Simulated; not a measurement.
# CH5InO2 (SMILES [CH3][In]([OH])[OH]) at r2SCAN/def2-SVP (core potential)

Aim: the energy change on altering one bond length of CH5InO2 at r2SCAN/def2-SVP (core potential), from 2 runs. 

The results are computed with an electronic-structure code.

57 further runs of the same task are left out: 1 that didn't finish, 56 set aside as unsound or not needed. Runs told in other sessions of the task aren't counted.

## 1. Starting point

The species is CH5InO2 (9 atoms), meant as a singlet with charge 0. As SMILES, `[CH3][In]([OH])[OH]`. Geometry: relaxed at PBE0-D4/def2-TZVP. This is one conformer, not always the lowest.

Bond lengths: C1–In2 2.127 Å, In2–O3 1.981 Å, In2–O4 1.993 Å, C1–H5 1.090 Å, C1–H6 1.090 Å, C1–H7 1.089 Å, O3–H8 0.961 Å, O4–H9 0.959 Å. Some angles: C1–In2–O3 124.7°, C1–In2–O4 129.1°, O3–In2–O4 106.2°, In2–C1–H5 109.8°, In2–C1–H6 109.5°, In2–C1–H7 109.4°, In2–O3–H8 111.0°, In2–O4–H9 114.4°, H5–C1–H6 109.0°, H5–C1–H7 109.7°.

## 2. The energy at r2SCAN/def2-SVP (core potential)

The input, job.yaml:

```yaml
crystal:
  periodic: [false, false, false]
  atoms:
    - {symbol: C, position_ang: [-0.086600, 0.920200, -1.366200]}
    - {symbol: In, position_ang: [0.122900, -0.336100, 0.337800]}
    - {symbol: O, position_ang: [1.440800, -1.806000, 0.500900]}
    - {symbol: O, position_ang: [-0.898600, -0.312900, 2.048600]}
    - {symbol: H, position_ang: [-1.126400, 0.929200, -1.692800]}
    - {symbol: H, position_ang: [0.212100, 1.936300, -1.107700]}
    - {symbol: H, position_ang: [0.547500, 0.548900, -2.169800]}
    - {symbol: H, position_ang: [1.365500, -2.243400, 1.353100]}
    - {symbol: H, position_ang: [-1.577100, 0.363700, 2.096100]}
basis:
  gaussian: {orbitals: def2-SVP}
output: {orbitals: {seedname: orbitals}}
accuracy: high
hamiltonian: {xc: {name: r2SCAN}}
```

Launch:

```sh
$ dft run job.yaml --threads 1 --pin off --max-ram 3480MiB --events-out events.jsonl --progress --plain --runs-dir runs
```

The log of the run:

```text
Warning: RAYON_NUM_THREADS=1 ignored (pool sized by the plan → 1); use --threads N
Functional definition: r2SCAN
  name "r2SCAN"
  parameter k0 = 0.174
  parameter k1 = 0.065
  parameter a1 = 4.9479
  exchange = r2scan_x(k0 = k0, k1 = k1, a1 = a1)
  correlation = r2scan_c
2222 factors; integrals over basis functions are off by at most 2.0e-8 eV
mean field evaluation 1: about -10364.8864 eV, gradient 9.1e1 eV
mean field evaluation 2: about -10299.1984 eV, gradient 1.9e2 eV
mean field evaluation 4: about -10381.4352 eV, gradient 1.5e1 eV
mean field evaluation 8: about -10381.9852 eV, gradient 8.4e-1 eV
mean field evaluation 16: about -10381.9866 eV, gradient 1.0e-5 eV
mean field -10381.98657329 eV, -381.5309694053 hartree, gradient 5.2e-8 eV, S^2 0.000000; 0 other end points of the search recorded, 0 dependent functions left out
reference -10381.98657454 eV, -381.5309694511 hartree; 24, 24 occupied and 69, 69 virtual orbitals, 2222 factors
Total energy: -10381.98657454 eV, -381.5309694511 hartree
```

Wall time 12 s (1 thread of Arm Neoverse V2, shared host); peak memory 0.32 GiB.

## 3. The distorted shape

The input, in.yaml:

```yaml
crystal:
  periodic: [false, false, false]
  atoms:
    - {symbol: C, position_ang: [-0.325551, 0.107351, -1.572992]}
    - {symbol: In, position_ang: [-0.116051, -1.148949, 0.131008]}
    - {symbol: O, position_ang: [1.201849, -2.618849, 0.294108]}
    - {symbol: O, position_ang: [-1.137551, -1.125749, 1.841808]}
    - {symbol: H, position_ang: [-1.365351, 0.116351, -1.899592]}
    - {symbol: H, position_ang: [0.212100, 1.936300, -1.107700]}
    - {symbol: H, position_ang: [0.308549, -0.263949, -2.376592]}
    - {symbol: H, position_ang: [1.126549, -3.056249, 1.146308]}
    - {symbol: H, position_ang: [-1.816051, -0.449149, 1.889308]}
basis:
  gaussian:
    orbitals: def2-SVP
hamiltonian:
  xc: r2scan
accuracy: high
output:
  orbitals: {seedname: orbitals}
```

Launch:

```sh
$ dft run in.yaml --threads 1 --pin off --max-ram 3480MiB --events-out events.jsonl --progress --plain --runs-dir runs
```

The log of the run:

```text
Warning: RAYON_NUM_THREADS=1 ignored (pool sized by the plan → 1); use --threads N
[... 7 set-up lines as earlier in the session ...]
2220 factors; integrals over basis functions are off by at most 7.7e-9 eV
mean field evaluation 1: about -10359.6484 eV, gradient 9.3e1 eV
mean field evaluation 2: about -10282.1679 eV, gradient 1.9e2 eV
mean field evaluation 4: about -10376.1657 eV, gradient 2.6e1 eV
mean field evaluation 8: about -10378.5878 eV, gradient 3.5e-1 eV
mean field evaluation 16: about -10378.5855 eV, gradient 6.5e-5 eV
mean field -10378.58547227 eV, -381.4059812479 hartree, gradient 5.4e-8 eV, S^2 0.000000; 0 other end points of the search recorded, 0 dependent functions left out
reference -10378.58547352 eV, -381.4059812940 hartree; 24, 24 occupied and 69, 69 virtual orbitals, 2220 factors
Total energy: -10378.58547352 eV, -381.4059812940 hartree
```

Run time: 12 s. Hardware: 1 thread of Arm Neoverse V2, shared host; peak memory 0.32 GiB.

## 4. Results

At r2SCAN/def2-SVP (core potential):

| quantity | value |
| --- | --- |
| first shape: total energy | -381.53097 Eh |
| first shape: HOMO energy | -6.39 eV |
| first shape: LUMO energy | -1.24 eV |
| first shape: HOMO–LUMO gap | 5.15 eV |
| distorted shape: total energy | -381.40598 Eh |
| distorted shape: HOMO energy | -6.51 eV |
| distorted shape: LUMO energy | -3.22 eV |
| distorted shape: HOMO–LUMO gap | 3.29 eV |
| energy change with the C1–H6 bond stretched from 1.090 to 1.962 Å | 3.401 eV |

With the C1–H6 bond stretched from 1.090 to 1.962 Å the energy rises by 3.40 eV (328 kJ/mol). The first shape isn't relaxed at this level, so the change isn't measured from a minimum. A restricted reference can't describe the breaking bond well at this length.
